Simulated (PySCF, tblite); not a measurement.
# C₇H₇BO: geometry, infrared bands and NMR shifts

Wanted: the infrared bands and NMR shifts of C₇H₇BO (`C#CBOC/C=C\C#C`), by calculation.

Computed with tblite 0.8.0 and PySCF 2.14.0, with density-fitted response routines of our own, on a single molecule in the gas phase. Atoms are numbered from 0 throughout.

### Step 1. Starting geometry

16 atoms, charge 0, multiplicity 1; geometry from: force field or distance geometry start.

Bonds of the start (Å): C0–C1 1.22, C1–B2 1.53, B2–O3 1.48, O3–C4 1.42, C4–C5 1.50, C5–C6 1.30, C6–C7 1.43, C7–C8 1.20, C0–H9 1.08, B2–H10 1.17, C4–H11 1.11, C4–H12 1.10, C5–H13 1.10, C6–H14 1.10, C8–H15 1.09.

### Step 2. Geometry optimisation with GFN2-xTB

The job: settings as JSON, then the geometry in Å.

```
{"job": {"kind": "relax", "xc": "GFN2-xTB", "basis": "xTB"}, "charge": 0, "multiplicity": 1}
C      2.734600     0.763000     2.152400
C      2.513800     0.442500     0.999800
B      2.288900     0.010300    -0.451200
O      1.096000     0.524800    -1.165600
C      0.040400    -0.362800    -0.823200
C     -1.144800     0.177000    -1.560400
C     -2.239600     0.578300    -0.979800
C     -2.363700     0.515300     0.439800
C     -2.461900     0.446200     1.636400
H      2.913900     1.068300     3.172700
H      2.986200    -0.805000    -0.925100
H      0.351200    -1.352100    -1.208500
H     -0.101500    -0.326500     0.263100
H     -1.035400     0.227200    -2.655700
H     -3.043600     0.962100    -1.628000
H     -2.542000     0.407900     2.722100
```

The run is started by

```bash
$ OMP_NUM_THREADS=1 python probes_run.py task.json out
```

One launch serves the whole session: the jobs run in the order shown.

What it wrote:

```text
step      E/eV     max force
  0    -644.18551    2.667
  1    -644.35553    1.839
  2    -644.42226    2.849
  3    -644.46749    1.628
  4    -644.50572    0.430
  5    -644.52130    0.656
  6    -644.52606    1.128
  7    -644.54023    0.378
  8    -644.54775    0.326
  9    -644.56689    0.635
 10    -644.57884    0.578
 11    -644.59640    0.411
 12    -644.61931    0.434
 13    -644.65415    0.723
 14    -644.69312    0.757
 15    -644.73703    0.610
 16    -644.78728    0.771
 17    -644.86533    0.970
 18    -644.95381    1.345
 19    -645.01283    1.108
 20    -645.00989    1.080
 21    -645.11462    0.557
 22    -645.14385    0.490
 23    -645.21876    0.700
 24    -645.24913    0.552
 25    -645.27658    0.385
 26    -645.29876    0.464
 27    -645.32511    0.588
 28    -645.34267    0.378
 29    -645.35457    0.302
 30    -645.36261    0.210
 31    -645.36952    0.285
 32    -645.37803    0.249
 33    -645.38881    0.295
 34    -645.40069    0.237
 35    -645.41025    0.290
 36    -645.41741    0.231
 37    -645.42362    0.217
 38    -645.43017    0.250
 39    -645.43752    0.276
 40    -645.44458    0.229
 41    -645.44968    0.163
 42    -645.45335    0.137
 43    -645.45654    0.131
 44    -645.45930    0.135
 45    -645.46117    0.098
 46    -645.46235    0.084
 47    -645.46339    0.091
 48    -645.46464    0.103
 49    -645.46599    0.102
 50    -645.46714    0.073
 51    -645.46790    0.078
 52    -645.46836    0.046
 53    -645.46866    0.041
 54    -645.46890    0.043
 55    -645.46918    0.048
 56    -645.46961    0.060
 57    -645.47021    0.062
 58    -645.47088    0.075
 59    -645.47153    0.076
 60    -645.47225    0.079
 61    -645.47307    0.076
 62    -645.47381    0.058
 63    -645.47425    0.043
 64    -645.47447    0.037
 65    -645.47464    0.033
 66    -645.47482    0.033
 67    -645.47495    0.054
 68    -645.47503    0.025
 69    -645.47507    0.020
 70    -645.47511    0.018
 71    -645.47515    0.026
 72    -645.47520    0.035
 73    -645.47524    0.025
 74    -645.47527    0.017
 75    -645.47530    0.013
 76    -645.47533    0.017
 77    -645.47535    0.019
 78    -645.47538    0.014
 79    -645.47541    0.011
 80    -645.47542    0.010
```

Relaxation path: (not every step is listed)

| step | energy from step 0 (eV) | largest force (eV/Å) |
| --- | --- | --- |
| 0 | 0.0000 | 2.6672 |
| 1 | -0.1700 | 1.8395 |
| 2 | -0.2368 | 2.8485 |
| 3 | -0.2820 | 1.6279 |
| 4 | -0.3202 | 0.4301 |
| 5 | -0.3358 | 0.6562 |
| 6 | -0.3406 | 1.1280 |
| 7 | -0.3547 | 0.3778 |
| 8 | -0.3622 | 0.3262 |
| 14 | -0.5076 | 0.7572 |
| 20 | -0.8244 | 1.0802 |
| 26 | -1.1132 | 0.4645 |
| 32 | -1.1925 | 0.2488 |
| 38 | -1.2447 | 0.2501 |
| 44 | -1.2738 | 0.1353 |
| 50 | -1.2816 | 0.0733 |
| 56 | -1.2841 | 0.0599 |
| 62 | -1.2883 | 0.0579 |
| 68 | -1.2895 | 0.0252 |
| 74 | -1.2898 | 0.0168 |
| 75 | -1.2898 | 0.0127 |
| 76 | -1.2898 | 0.0171 |
| 77 | -1.2898 | 0.0193 |
| 78 | -1.2899 | 0.0140 |
| 79 | -1.2899 | 0.0107 |
| 80 | -1.2899 | 0.0097 |

Distances of close pairs at the start and the end, largest changes first:

| bond | before (Å) | after (Å) | change (Å) |
| --- | --- | --- | --- |
| B2–O3 | 1.483 | 1.327 | -0.155 |
| C8–H15 | 1.089 | 1.049 | -0.040 |
| C5–C6 | 1.303 | 1.331 | +0.029 |
| C0–H9 | 1.080 | 1.052 | -0.028 |
| C5–H13 | 1.102 | 1.081 | -0.021 |
| C6–H14 | 1.102 | 1.083 | -0.019 |
| C6–C7 | 1.426 | 1.410 | -0.016 |
| C0–C1 | 1.217 | 1.203 | -0.013 |

The next job starts from the end point, and lists it.

### Step 3. Vibrational analysis with GFN2-xTB

The job: settings as JSON, then the geometry in Å.

```
{"job": {"kind": "ir", "xc": "GFN2-xTB", "basis": "xTB"}, "charge": 0, "multiplicity": 1}
C      2.481277     0.681882     1.997144
C      2.453114     0.420535     0.822858
B      2.411716     0.083027    -0.667433
O      1.336350    -0.373349    -1.297715
C      0.076796    -0.593524    -0.702814
C     -0.977715     0.176484    -1.437382
C     -2.067727     0.690132    -0.871083
C     -2.373893     0.582320     0.501322
C     -2.667180     0.509352     1.663972
H      2.522022     0.915778     3.022257
H      3.369025     0.213339    -1.335858
H     -0.136873    -1.670281    -0.787059
H      0.083810    -0.325134     0.361518
H     -0.800359     0.296413    -2.496614
H     -2.798333     1.224834    -1.464685
H     -2.919630     0.444618     2.680160
```

What it wrote:

```text
mode    cm-1     km/mol
  1      16.2      0.25
  2      18.9      0.64
  3     106.3      0.24
  4     112.1      0.62
  5     167.0      0.38
  6     221.4      0.49
  7     263.7      0.58
  8     300.2      4.35
  9     326.7      0.54
 10     403.9      4.44
 11     468.4      4.64
 12     559.9      6.97
 13     584.8     11.35
 14     631.5     29.46
 15     673.0      3.14
 16     676.2     19.95
 17     695.2      9.29
 18     763.2     33.43
 19     768.0     75.58
 20     869.0     10.18
 21     901.1      0.42
 22     935.1     10.53
 23     972.3      1.46
 24     983.2      1.90
 25    1075.9      3.10
 26    1106.6     82.42
 27    1189.9     19.78
 28    1209.8      8.84
 29    1293.0     43.02
 30    1339.4    166.63
 31    1351.5    172.41
 32    1445.9      2.24
 33    1674.8      4.71
 34    2212.9     32.71
 35    2252.2      0.44
 36    2600.1    173.90
 37    2861.5     34.01
 38    2909.4     20.67
 39    3046.4     22.15
 40    3084.4     24.36
 41    3357.1      2.02
 42    3395.1      4.83
```

Hardware: 1 thread of Arm Neoverse V1, shared host.

Which atoms move in the most intense modes:

| cm⁻¹ | km/mol | atoms |
| --- | --- | --- |
| 763 | 33.4 | H10 22 %, H13 16 %, B2 15 %, H14 11 % |
| 768 | 75.6 | H10 27 %, B2 16 %, H13 15 %, H14 11 % |
| 1107 | 82.4 | H10 38 %, O3 26 %, C4 16 %, B2 13 % |
| 1293 | 43.0 | H12 34 %, H11 19 %, H14 14 % |
| 1339 | 166.6 | B2 23 %, O3 17 %, H13 15 %, H14 11 % |
| 1352 | 172.4 | B2 27 %, O3 19 %, H11 12 %, H12 11 % |
| 2600 | 173.9 | H10 92 % |
| 2862 | 34.0 | H11 89 % |

### Step 4. Nuclear shieldings: PBE0/pcSseg-1

Same as in step 3 but for these lines:

```diff
@@ -1,2 +1,2 @@
-{"job": {"kind": "ir", "xc": "GFN2-xTB", "basis": "xTB"}, "charge": 0, "multiplicity": 1}
+{"job": {"kind": "nmr", "xc": "PBE0", "basis": "pcSseg-1"}, "charge": 0, "multiplicity": 1}
 C      2.481277     0.681882     1.997144
```

Level: GIAO PBE0/pcSseg-1 NMR shielding, non-relativistic, gas phase.

What it wrote:

```text
coarse grid: 14120 points
cycle   1  E = -370.2624585637  dE =  1.332e+00  |g| = 6.429e-01  |ddm| = 3.864e+00
cycle   2  E = -370.1983274938  dE =  6.413e-02  |g| = 8.809e-01  |ddm| = 1.229e+00
cycle   3  E = -370.3438782998  dE = -1.456e-01  |g| = 1.803e-01  |ddm| = 6.918e-01
cycle   4  E = -370.3504380515  dE = -6.560e-03  |g| = 5.374e-02  |ddm| = 1.676e-01
cycle   5  E = -370.3509217196  dE = -4.837e-04  |g| = 3.478e-02  |ddm| = 5.963e-02
cycle   6  E = -370.3512200300  dE = -2.983e-04  |g| = 4.694e-03  |ddm| = 2.452e-02
cycle   7  E = -370.3512242981  dE = -4.268e-06  |g| = 2.154e-03  |ddm| = 5.429e-03
final grid: 138480 points
cycle   8  E = -370.4179392276  dE = -3.516e-05  |g| = 1.134e-02  |ddm| = 4.626e-02
cycle   9  E = -370.4178942866  dE =  4.494e-05  |g| = 1.899e-02  |ddm| = 2.129e-02
cycle  10  E = -370.4179650250  dE = -7.074e-05  |g| = 2.203e-03  |ddm| = 1.359e-02
cycle  11  E = -370.4179660908  dE = -1.066e-06  |g| = 7.263e-04  |ddm| = 1.889e-03
cycle  12  E = -370.4179662124  dE = -1.217e-07  |g| = 1.936e-04  |ddm| = 6.121e-04
cycle  13  E = -370.4179662208  dE = -8.335e-09  |g| = 5.789e-05  |ddm| = 1.718e-04
cycle  14  E = -370.4179662215  dE = -6.939e-10  |g| = 2.521e-05  |ddm| = 6.134e-05
converged SCF energy = -370.4179662215

GIAO shielding tensors (ppm)
atom      isotropic    diamagn.    paramagn.     s11        s22        s33       span
  0 C       79.158     261.741    -182.583     10.307     15.957    211.210    200.903
  1 C       95.755     259.895    -164.140     -3.970      0.525    290.709    294.680
  2 B       67.099     195.148    -128.048     46.198     53.126    101.974     55.776
  3 O      124.963     393.457    -268.494    -70.300     96.971    348.218    418.518
  4 C      113.295     248.183    -134.888     89.691     98.894    151.301     61.610
  5 C       32.234     257.286    -225.052    -91.507     42.001    146.208    237.715
  6 C       72.697     255.806    -183.109    -28.718     86.095    160.714    189.431
  7 C      103.296     256.768    -153.473      2.874      7.603    299.409    296.535
  8 C       91.081     260.327    -169.246     32.507     48.071    192.663    160.156
  9 H       29.013      33.912      -4.899     24.739     25.716     36.585     11.846
 10 H       27.006      27.627      -0.621     24.343     27.102     29.574      5.231
 11 H       26.663      30.014      -3.351     22.576     27.094     30.319      7.743
 12 H       25.508      34.142      -8.634     21.039     25.757     29.728      8.688
 13 H       25.074      30.733      -5.659     22.481     24.691     28.049      5.568
 14 H       25.925      27.540      -1.615     22.403     27.225     28.147      5.744
 15 H       28.642      35.167      -6.525     24.756     25.618     35.553     10.796
```

Wall time 26 s (1 thread of Arm Neoverse V1, shared host); peak memory 0.83 GiB.

Shifts follow as δ = σ(reference) − σ, with reference shieldings (ppm) from runs at the same level and on the same kind of geometry: ¹H TMS 31.72, ¹³C TMS 186.9, ¹⁷O H2O 336.1, ¹¹B BF3·OEt2 100.1. The references are single molecules in the gas phase, so shifts against H2O, NH3, PH3, H3PO4 or CFCl3 are not on the usual liquid scales and can be off by tens of ppm. Atoms listed in one row are averaged.

| atoms | environment | σ (ppm) | δ (ppm) | δ scaled to CDCl3 |
| --- | --- | --- | --- | --- |
| C5 | alkene CH | 32.2 | 154.7 | 149.1 |
| C6 | alkene CH | 72.7 | 114.2 | 109.6 |
| C0 | terminal alkyne carbon | 79.2 | 107.8 | 103.3 |
| C8 | terminal alkyne carbon | 91.1 | 95.8 | 91.6 |
| C1 | alkyne carbon | 95.8 | 91.2 | 87.1 |
| C7 | alkyne carbon | 103.3 | 83.6 | 79.7 |
| C4 | allylic sp3 CH2 bonded to O | 113.3 | 73.6 | 69.9 |
| H13 | hydrogen on an alkene CH | 25.07 | 6.64 | 6.37 |
| H14 | hydrogen on an alkene CH | 25.93 | 5.79 | 5.57 |
| H11, H12 | hydrogen on an allylic sp3 CH2 bonded to O | 26.09 | 5.63 | 5.41 |
| H10 | hydrogen on a boron bonded to C, O | 27.01 | 4.71 | – |
| H15 | hydrogen on a terminal alkyne carbon | 28.64 | 3.07 | 3.00 |
| H9 | hydrogen on a terminal alkyne carbon | 29.01 | 2.70 | 2.65 |
| B2 | boron bonded to C, O, H | 67.1 | 33.0 | – |
| O3 | oxygen bonded to C, B | 125.0 | 211.1 | – |

The scaled column applies a straight-line fit of computed shieldings to shifts measured in CDCl3 (root-mean-square error 0.16 ppm for H, 1.9 ppm for C).

The run also stored atomic charges by several schemes (e):

| atoms | Mulliken | IAO | Hirshfeld | ESP fit |
| --- | --- | --- | --- | --- |
| C0 | -0.21 | -0.18 | -0.07 | -0.25 |
| C1 | -0.10 | -0.17 | -0.12 | -0.32 |
| B2 | 0.42 | 0.23 | 0.19 | 0.65 |
| O3 | -0.47 | -0.34 | -0.14 | -0.52 |
| C4 | 0.13 | -0.06 | 0.02 | 0.40 |
| C5 | -0.20 | -0.12 | -0.03 | -0.12 |
| C6 | -0.15 | -0.17 | -0.04 | -0.34 |
| C7 | 0.25 | -0.03 | -0.04 | 0.21 |
| C8 | -0.33 | -0.23 | -0.10 | -0.53 |

Mayer bond orders: C0–C1 2.52, C1–B2 1.00, B2–O3 1.27, O3–C4 0.85, C4–C5 1.04, C5–C6 1.85, C6–C7 1.09, C7–C8 2.40.

### Step 5. Outcome

| quantity | value |
| --- | --- |
| strongest single infrared mode (GFN2-xTB) | 2600 cm⁻¹, 174 km/mol |
| zero-point energy (GFN2-xTB) | 71.2 kcal/mol |
| ¹³C shifts against TMS (PBE0/pcSseg-1) | 154.7, 114.2, 107.8, 95.8, 91.2, 83.6, 73.6 ppm |
| ¹H shifts against TMS (PBE0/pcSseg-1, means over atoms taken as alike) | 6.64, 5.79, 5.63, 4.71, 3.07, 2.70 ppm |
| ¹¹B shifts against BF3·OEt2 (PBE0/pcSseg-1) | 33.0 ppm |
| ¹⁷O shifts against H2O (PBE0/pcSseg-1) | 211.1 ppm |

**Reading.** Over 80 steps the energy fell by 1.290 eV; of the close pairs, B2–O3 changed most, 1.483 to 1.327 Å. All 42 modes are real, so the xTB geometry is a minimum. The strongest single mode, at 2600 cm⁻¹, moves mainly H10. GFN2-xTB is a fitted tight-binding method: band positions and strengths are rough. Its intensities can rank the bands wrongly. At PBE0/pcSseg-1: The widest tensor belongs to O3: span 419 ppm, with a paramagnetic part of -268 ppm.
